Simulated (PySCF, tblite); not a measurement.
# C₃H₆Cl₆Ga+, an ion with solvent molecules: infrared bands, interaction energy and NMR shifts, part 3 of 4

tblite 0.8.0 and PySCF 2.14.0. Atoms count from 0, parts from 1. The steps go on from the part before.

## 5. Shielding tensors: PBE0/pcSseg-1

The job: settings as JSON, then the geometry in Å.

```
{"job": {"kind": "nmr", "xc": "PBE0", "basis": "pcSseg-1"}, "charge": 1, "multiplicity": 1, "parts": [{"atoms": "0-0", "charge": 1, "multiplicity": 1}, {"atoms": "1-5", "charge": 0, "multiplicity": 1}, {"atoms": "6-10", "charge": 0, "multiplicity": 1}, {"atoms": "11-15", "charge": 0, "multiplicity": 1}]}
Ga     1.271546     1.313575     3.787889
Cl     3.781658     0.397620     2.426298
C      3.066026     0.217626     0.819379
Cl     1.337438     0.558488     0.901808
H      3.205482    -0.809007     0.481044
H      3.531687     0.933144     0.141428
Cl    -1.342442     0.130466     3.236344
C     -0.783032    -1.542607     3.289186
Cl     0.953554    -1.584308     3.595319
H     -0.982347    -2.009257     2.324697
H     -1.293678    -2.060054     4.101360
Cl     0.099039     0.415412     6.381934
C     -0.735426     1.922748     6.758586
Cl    -0.612259     3.025450     5.381790
H     -0.256531     2.380133     7.624910
H     -1.787057     1.703720     6.946514
```

Level: GIAO PBE0/pcSseg-1 NMR shielding, non-relativistic, gas phase.

The program printed:

```text
coarse grid: 75688 points
cycle   1  E = -4801.9830301171  dE =  5.475e-01  |g| = 9.922e-01  |ddm| = 3.734e+00
cycle   2  E = -4801.8970264934  dE =  8.600e-02  |g| = 1.197e+00  |ddm| = 1.883e+00
cycle   3  E = -4802.1017230987  dE = -2.047e-01  |g| = 1.073e-01  |ddm| = 9.589e-01
cycle   4  E = -4802.1036912185  dE = -1.968e-03  |g| = 6.608e-02  |ddm| = 1.335e-01
cycle   5  E = -4802.1045126633  dE = -8.214e-04  |g| = 3.465e-03  |ddm| = 5.097e-02
cycle   6  E = -4802.1045156910  dE = -3.028e-06  |g| = 1.511e-03  |ddm| = 8.064e-03
final grid: 149624 points
cycle   7  E = -4802.1045541995  dE = -1.659e-07  |g| = 1.309e-03  |ddm| = 3.375e-03
cycle   8  E = -4802.1045542472  dE = -4.768e-08  |g| = 1.224e-03  |ddm| = 3.147e-03
cycle   9  E = -4802.1045546120  dE = -3.648e-07  |g| = 1.573e-04  |ddm| = 1.529e-03
cycle  10  E = -4802.1045546161  dE = -4.066e-09  |g| = 1.954e-05  |ddm| = 1.040e-04
cycle  11  E = -4802.1045546162  dE = -1.064e-10  |g| = 4.109e-06  |ddm| = 2.204e-05
converged SCF energy = -4802.1045546162

GIAO shielding tensors (ppm)
atom      isotropic    diamagn.    paramagn.     s11        s22        s33       span
  0 Ga    2308.958    2634.879    -325.921   2270.536   2311.673   2344.664     74.128
  1 Cl     751.671    1143.798    -392.127    559.462    749.840    945.709    386.247
  2 C      115.543     245.099    -129.556     69.686    131.235    145.708     76.022
  3 Cl     741.459    1146.883    -405.424    551.583    763.405    909.389    357.806
  4 H       25.587      26.730      -1.143     19.470     24.707     32.585     13.116
  5 H       25.465      26.201      -0.736     18.717     24.885     32.792     14.075
  6 Cl     744.699    1146.314    -401.615    528.004    766.078    940.014    412.010
  7 C      116.472     245.169    -128.697     72.092    131.581    145.743     73.651
  8 Cl     746.511    1145.453    -398.942    528.660    768.690    942.183    413.523
  9 H       25.504      27.808      -2.304     19.504     24.323     32.684     13.180
 10 H       25.494      25.447       0.047     19.644     24.290     32.548     12.904
 11 Cl     740.691    1150.503    -409.813    545.931    767.504    908.637    362.706
 12 C      115.584     245.166    -129.582     70.125    130.939    145.688     75.563
 13 Cl     749.051    1150.510    -401.459    552.403    752.418    942.332    389.929
 14 H       25.454      24.352       1.102     18.755     24.903     32.703     13.948
 15 H       25.591      26.531      -0.940     19.313     24.721     32.740     13.427

== part 1 alone, relaxed ==
coarse grid: 7416 points
cycle   1  E = -1924.0673473166  dE = -3.648e-01  |g| = 8.810e-01  |ddm| = 7.536e-01
cycle   2  E = -1924.0603645014  dE =  6.983e-03  |g| = 9.394e-01  |ddm| = 1.332e+00
cycle   3  E = -1924.1278114011  dE = -6.745e-02  |g| = 2.940e-02  |ddm| = 4.230e-01
cycle   4  E = -1924.1278528578  dE = -4.146e-05  |g| = 6.020e-03  |ddm| = 6.276e-03
cycle   5  E = -1924.1278554624  dE = -2.605e-06  |g| = 1.057e-04  |ddm| = 3.218e-03
final grid: 13296 points
cycle   6  E = -1924.1278480038  dE = -9.081e-10  |g| = 9.899e-05  |ddm| = 8.311e-05
cycle   7  E = -1924.1278480034  dE =  3.781e-10  |g| = 1.250e-04  |ddm| = 1.094e-04
cycle   8  E = -1924.1278480046  dE = -1.177e-09  |g| = 2.111e-06  |ddm| = 5.164e-05
cycle   9  E = -1924.1278480046  dE = -4.547e-13  |g| = 1.338e-07  |ddm| = 8.501e-07
converged SCF energy = -1924.1278480046

GIAO shielding tensors (ppm)
atom      isotropic    diamagn.    paramagn.     s11        s22        s33       span
  0 Ga    2632.929    2632.929       0.000   2632.929   2632.929   2632.929      0.000

== part 2 alone, relaxed ==
coarse grid: 5576 points
cycle   1  E = -959.2634119049  dE =  2.053e-01  |g| = 3.077e-01  |ddm| = 1.925e+00
cycle   2  E = -959.2372573321  dE =  2.615e-02  |g| = 4.674e-01  |ddm| = 6.867e-01
cycle   3  E = -959.2897723289  dE = -5.251e-02  |g| = 2.585e-02  |ddm| = 3.708e-01
cycle   4  E = -959.2899192669  dE = -1.469e-04  |g| = 1.217e-02  |ddm| = 4.194e-02
cycle   5  E = -959.2899495374  dE = -3.027e-05  |g| = 1.123e-03  |ddm| = 1.195e-02
cycle   6  E = -959.2899497872  dE = -2.498e-07  |g| = 3.622e-04  |ddm| = 1.654e-03
final grid: 45448 points
cycle   7  E = -959.3057974626  dE = -1.681e-05  |g| = 5.099e-03  |ddm| = 1.084e-02
cycle   8  E = -959.3057948443  dE =  2.618e-06  |g| = 5.457e-03  |ddm| = 6.765e-03
cycle   9  E = -959.3058017574  dE = -6.913e-06  |g| = 1.230e-03  |ddm| = 4.429e-03
cycle  10  E = -959.3058020821  dE = -3.248e-07  |g| = 9.084e-05  |ddm| = 1.111e-03
cycle  11  E = -959.3058020841  dE = -1.939e-09  |g| = 1.606e-05  |ddm| = 1.160e-04
cycle  12  E = -959.3058020841  dE = -6.003e-11  |g| = 2.609e-06  |ddm| = 1.481e-05
converged SCF energy = -959.3058020841

GIAO shielding tensors (ppm)
atom      isotropic    diamagn.    paramagn.     s11        s22        s33       span
  0 Cl     746.895    1145.298    -398.403    459.549    737.017   1044.118    584.569
  1 C      117.356     244.540    -127.184     69.884    136.563    145.620     75.737
  2 Cl     746.899    1145.298    -398.399    459.561    737.022   1044.116    584.555
  3 H       26.128      27.429      -1.301     19.109     27.010     32.265     13.157
  4 H       26.127      27.433      -1.306     19.107     27.013     32.263     13.156
```

It took 2.6 min on 1 thread of Arm Neoverse N1, shared host; peak memory 1.4 GiB.

The references, computed at this level on geometries of the same kind, shield at (ppm): 1H TMS 31.72, 13C TMS 186.9, 35Cl HCl 950. Their shielding less the atom's gives the shift. The references are single molecules in the gas phase.

```tsv
atoms	environment	σ (ppm)	δ (ppm)
C2	carbon bonded to 2 Cl, 2 H	115.5	71.4
C12	carbon bonded to 2 Cl, 2 H	115.6	71.3
C7	carbon bonded to 2 Cl, 2 H	116.5	70.5
H14	hydrogen on a carbon bonded to 2 Cl	25.45	6.26
H5	hydrogen on a carbon bonded to 2 Cl	25.46	6.25
H10	hydrogen on a carbon bonded to 2 Cl	25.49	6.22
H9	hydrogen on a carbon bonded to 2 Cl	25.50	6.21
H4	hydrogen on a carbon bonded to 2 Cl	25.59	6.13
H15	hydrogen on a carbon bonded to 2 Cl	25.59	6.13
Ga0	Ga atom	2309	–
Cl11	chlorine bonded to C	741	209
Cl3	chlorine bonded to C	741	208
Cl6	chlorine bonded to C	745	205
Cl8	chlorine bonded to C	747	203
Cl13	chlorine bonded to C	749	201
Cl1	chlorine bonded to C	752	198
```

Charges from the same density, by scheme (e):

```tsv
atoms	Mulliken	IAO	Hirshfeld	ESP fit
Ga0	0.49	0.29	0.30	0.49
Cl1	-0.08	0.03	0.03	0.00
C2	-0.14	-0.25	0.02	-0.45
Cl3	-0.09	0.02	0.02	-0.02
Cl6	-0.06	0.04	0.04	0.05
C7	-0.14	-0.25	0.01	-0.50
Cl8	-0.07	0.04	0.04	0.05
Cl11	-0.09	0.02	0.02	-0.01
C12	-0.13	-0.25	0.02	-0.46
Cl13	-0.08	0.03	0.03	0.01
```

Mayer bond orders: Cl1–C2 0.97, C2–Cl3 0.96, Cl6–C7 0.96, C7–Cl8 0.96, Cl11–C12 0.96, C12–Cl13 0.97.

Against the parts alone, each relaxed by itself:

```tsv
atom	σ alone (ppm)	σ in the cluster	shift on binding (ppm)
Ga0	2632.93	2308.96	+323.97
Cl11	746.89	740.69	+6.20
Cl3	746.90	741.46	+5.44
Cl1	746.89	751.67	-4.78
Cl6	746.89	744.70	+2.20
H14	26.13	25.45	+0.67
H5	26.13	25.46	+0.66
H10	26.13	25.49	+0.63
H9	26.13	25.50	+0.62
```

## 6. NMR shieldings: PBE0/6-31G

The job, as its differences from that of step 5:

```diff
@@ -1,2 +1,2 @@
-{"job": {"kind": "nmr", "xc": "PBE0", "basis": "pcSseg-1"}, "charge": 1, "multiplicity": 1, "parts": [{"atoms": "0-0", "charge": 1, "multiplicity": 1}, {"atoms": "1-5", "charge": 0, "multiplicity": 1}, {"atoms": "6-10", "charge": 0, "multiplicity": 1}, {"atoms": "11-15", "charge": 0, "multiplicity": 1}]}
+{"job": {"kind": "nmr", "xc": "PBE0", "basis": "6-31G", "pop": false}, "charge": 1, "multiplicity": 1, "parts": [{"atoms": "0-0", "charge": 1, "multiplicity": 1}, {"atoms": "1-5", "charge": 0, "multiplicity": 1}, {"atoms": "6-10", "charge": 0, "multiplicity": 1}, {"atoms": "11-15", "charge": 0, "multiplicity": 1}]}
 Ga     1.271546     1.313575     3.787889
```

Method: GIAO PBE0/6-31G NMR shielding, non-relativistic, gas phase.

The program printed:

```text
coarse grid: 75688 points
cycle   1  E = -4801.7386824118  dE =  7.647e-01  |g| = 5.208e-01  |ddm| = 3.955e+00
cycle   2  E = -4801.6731724048  dE =  6.551e-02  |g| = 7.703e-01  |ddm| = 1.811e+00
cycle   3  E = -4801.8320390758  dE = -1.589e-01  |g| = 2.684e-02  |ddm| = 7.819e-01
cycle   4  E = -4801.8322976916  dE = -2.586e-04  |g| = 9.791e-03  |ddm| = 8.514e-02
cycle   5  E = -4801.8323234487  dE = -2.576e-05  |g| = 1.734e-03  |ddm| = 1.591e-02
cycle   6  E = -4801.8323241574  dE = -7.086e-07  |g| = 5.207e-04  |ddm| = 4.361e-03
final grid: 149624 points
cycle   7  E = -4801.8323477275  dE = -2.350e-08  |g| = 5.447e-04  |ddm| = 1.729e-03
cycle   8  E = -4801.8323477163  dE =  1.117e-08  |g| = 5.993e-04  |ddm| = 1.360e-03
cycle   9  E = -4801.8323477863  dE = -7.004e-08  |g| = 4.446e-05  |ddm| = 6.536e-04
cycle  10  E = -4801.8323477869  dE = -5.348e-10  |g| = 7.660e-06  |ddm| = 6.128e-05
converged SCF energy = -4801.8323477869

GIAO shielding tensors (ppm)
atom      isotropic    diamagn.    paramagn.     s11        s22        s33       span
  0 Ga    2455.388    2627.468    -172.080   2429.819   2462.669   2473.677     43.859
  1 Cl     774.775    1142.691    -367.916    579.457    786.950    957.917    378.460
  2 C      137.872     255.190    -117.318     88.163    154.375    171.077     82.914
  3 Cl     767.061    1144.287    -377.226    576.547    802.224    922.412    345.866
  4 H       27.178      28.234      -1.055     20.964     26.121     34.450     13.486
  5 H       27.091      28.507      -1.416     20.142     26.303     34.829     14.687
  6 Cl     767.747    1143.603    -375.856    547.920    806.199    949.121    401.201
  7 C      138.672     255.315    -116.644     90.763    154.726    170.527     79.764
  8 Cl     770.000    1144.059    -374.060    549.238    809.123    951.638    402.399
  9 H       27.031      27.737      -0.706     20.851     25.652     34.588     13.737
 10 H       27.018      29.754      -2.736     21.013     25.597     34.444     13.431
 11 Cl     766.729    1149.071    -382.342    572.074    806.741    921.373    349.299
 12 C      137.919     254.084    -116.164     88.538    154.097    171.123     82.585
 13 Cl     772.403    1147.925    -375.522    573.120    789.391    954.698    381.578
 14 H       27.091      30.259      -3.169     20.200     26.323     34.748     14.548
 15 H       27.172      29.144      -1.972     20.780     26.145     34.592     13.812

== part 1 alone, relaxed ==
coarse grid: 7416 points
cycle   1  E = -1923.9805550182  dE = -3.517e-01  |g| = 1.170e-01  |ddm| = 5.228e-01
cycle   2  E = -1923.9870017292  dE = -6.447e-03  |g| = 6.432e-02  |ddm| = 5.782e-01
cycle   3  E = -1923.9873027248  dE = -3.010e-04  |g| = 2.066e-02  |ddm| = 3.627e-02
cycle   4  E = -1923.9873361478  dE = -3.342e-05  |g| = 3.453e-05  |ddm| = 7.528e-03
cycle   5  E = -1923.9873361482  dE = -4.118e-10  |g| = 7.722e-07  |ddm| = 1.514e-04
final grid: 13296 points
cycle   6  E = -1923.9873372947  dE = -4.093e-12  |g| = 4.344e-06  |ddm| = 4.444e-06
converged SCF energy = -1923.9873372947

GIAO shielding tensors (ppm)
atom      isotropic    diamagn.    paramagn.     s11        s22        s33       span
  0 Ga    2632.497    2632.497      -0.000   2632.497   2632.497   2632.497      0.000

== part 2 alone, relaxed ==
coarse grid: 5576 points
cycle   1  E = -959.2591340627  dE =  2.649e-01  |g| = 3.157e-01  |ddm| = 2.178e+00
cycle   2  E = -959.2316857615  dE =  2.745e-02  |g| = 4.771e-01  |ddm| = 1.076e+00
cycle   3  E = -959.2936343127  dE = -6.195e-02  |g| = 2.448e-02  |ddm| = 4.963e-01
cycle   4  E = -959.2938177463  dE = -1.834e-04  |g| = 7.439e-03  |ddm| = 5.047e-02
cycle   5  E = -959.2938338091  dE = -1.606e-05  |g| = 4.742e-04  |ddm| = 1.030e-02
cycle   6  E = -959.2938339030  dE = -9.391e-08  |g| = 3.310e-05  |ddm| = 1.519e-03
final grid: 45448 points
cycle   7  E = -959.2636225698  dE = -3.006e-06  |g| = 4.220e-03  |ddm| = 1.060e-02
cycle   8  E = -959.2636202205  dE =  2.349e-06  |g| = 5.178e-03  |ddm| = 8.793e-03
cycle   9  E = -959.2636274200  dE = -7.199e-06  |g| = 5.286e-04  |ddm| = 5.106e-03
cycle  10  E = -959.2636275055  dE = -8.550e-08  |g| = 9.043e-06  |ddm| = 8.074e-04
cycle  11  E = -959.2636275055  dE = -2.501e-11  |g| = 3.538e-06  |ddm| = 2.530e-05
converged SCF energy = -959.2636275055

GIAO shielding tensors (ppm)
atom      isotropic    diamagn.    paramagn.     s11        s22        s33       span
  0 Cl     767.786    1144.404    -376.618    491.389    763.927   1048.042    556.653
  1 C      139.583     254.844    -115.261     89.808    158.872    170.069     80.262
  2 Cl     767.792    1144.404    -376.613    491.402    763.935   1048.038    556.636
  3 H       27.789      29.675      -1.886     20.827     28.376     34.163     13.336
  4 H       27.789      29.680      -1.891     20.826     28.378     34.162     13.336
```

It took 59 s on 1 thread of Arm Neoverse N1, shared host; peak memory 1.1 GiB.

In short: σ C2 137.9, C12 137.9, C7 138.7, Ga0 2455, H10 27.02, H9 27.03 ppm.

## 7. NMR shieldings: KT2/STO-3G

The job, as its differences from that of step 6:

```diff
@@ -1,2 +1,2 @@
-{"job": {"kind": "nmr", "xc": "PBE0", "basis": "6-31G", "pop": false}, "charge": 1, "multiplicity": 1, "parts": [{"atoms": "0-0", "charge": 1, "multiplicity": 1}, {"atoms": "1-5", "charge": 0, "multiplicity": 1}, {"atoms": "6-10", "charge": 0, "multiplicity": 1}, {"atoms": "11-15", "charge": 0, "multiplicity": 1}]}
+{"job": {"kind": "nmr", "xc": "KT2", "basis": "STO-3G", "pop": true}, "charge": 1, "multiplicity": 1, "parts": [{"atoms": "0-0", "charge": 1, "multiplicity": 1}, {"atoms": "1-5", "charge": 0, "multiplicity": 1}, {"atoms": "6-10", "charge": 0, "multiplicity": 1}, {"atoms": "11-15", "charge": 0, "multiplicity": 1}]}
 Ga     1.271546     1.313575     3.787889
```

Level: GIAO KT2/STO-3G NMR shielding, non-relativistic, gas phase.

The program printed:

```text
coarse grid: 75688 points
cycle   1  E = -4780.0622549293  dE = -2.546e+00  |g| = 7.858e-01  |ddm| = 5.076e+00
cycle   2  E = -4721.4865232405  dE =  5.858e+01  |g| = 5.511e+00  |ddm| = 1.154e+01
cycle   3  E = -4780.1239862804  dE = -5.864e+01  |g| = 7.106e-01  |ddm| = 1.144e+01
cycle   4  E = -4780.3163487092  dE = -1.924e-01  |g| = 3.352e-01  |ddm| = 1.424e+00
cycle   5  E = -4768.3527077622  dE =  1.196e+01  |g| = 1.044e+00  |ddm| = 5.974e+00
cycle   6  E = -4767.8900752466  dE =  4.626e-01  |g| = 2.121e+00  |ddm| = 1.013e+00
cycle   7  E = -4767.7078882971  dE =  1.822e-01  |g| = 2.498e+00  |ddm| = 2.160e-01
cycle   8  E = -4745.8024143466  dE =  2.191e+01  |g| = 9.217e+00  |ddm| = 6.507e+00
cycle   9  E = -4739.1789514454  dE =  6.623e+00  |g| = 3.198e+00  |ddm| = 2.509e+00
cycle  10  E = -4738.4281237961  dE =  7.508e-01  |g| = 2.186e+00  |ddm| = 1.027e+00
cycle  11  E = -4780.3321905232  dE = -4.190e+01  |g| = 2.693e-01  |ddm| = 9.878e+00
...
cycle 183  E = -4736.3047628768  dE =  5.080e-01  |g| = 3.683e+00  |ddm| = 4.655e-01
cycle 184  E = -4772.0214616351  dE = -3.572e+01  |g| = 1.914e+00  |ddm| = 1.025e+01
cycle 185  E = -4771.6123782554  dE =  4.091e-01  |g| = 2.301e+00  |ddm| = 8.038e+00
cycle 186  E = -4778.1517730305  dE = -6.539e+00  |g| = 1.354e+00  |ddm| = 5.175e+00
cycle 187  E = -4780.2549604573  dE = -2.103e+00  |g| = 5.083e-01  |ddm| = 5.438e+00
cycle 188  E = -4780.3412825868  dE = -8.632e-02  |g| = 1.652e-01  |ddm| = 8.455e-01
cycle 189  E = -4768.2789831403  dE =  1.206e+01  |g| = 6.842e+00  |ddm| = 6.603e+00
cycle 190  E = -4754.9461181271  dE =  1.333e+01  |g| = 1.111e+01  |ddm| = 3.488e+00
not converged; second-order solver
second-order solver failed: KeyError
SCF not converged, last energy = -4754.9461181271
```

It took 6.5 min on 1 thread of Arm Neoverse N1, shared host; peak memory 0.8 GiB.

**What went wrong.** After 190 cycles the gradient is still 1.1e+01. Cure: try a level shift, damping or smearing: with standard settings such a stall mostly means levels near the gap that swap their filling. Numbers printed on the way are no properties of the molecule.

(Part 3 of 4 ends here.)
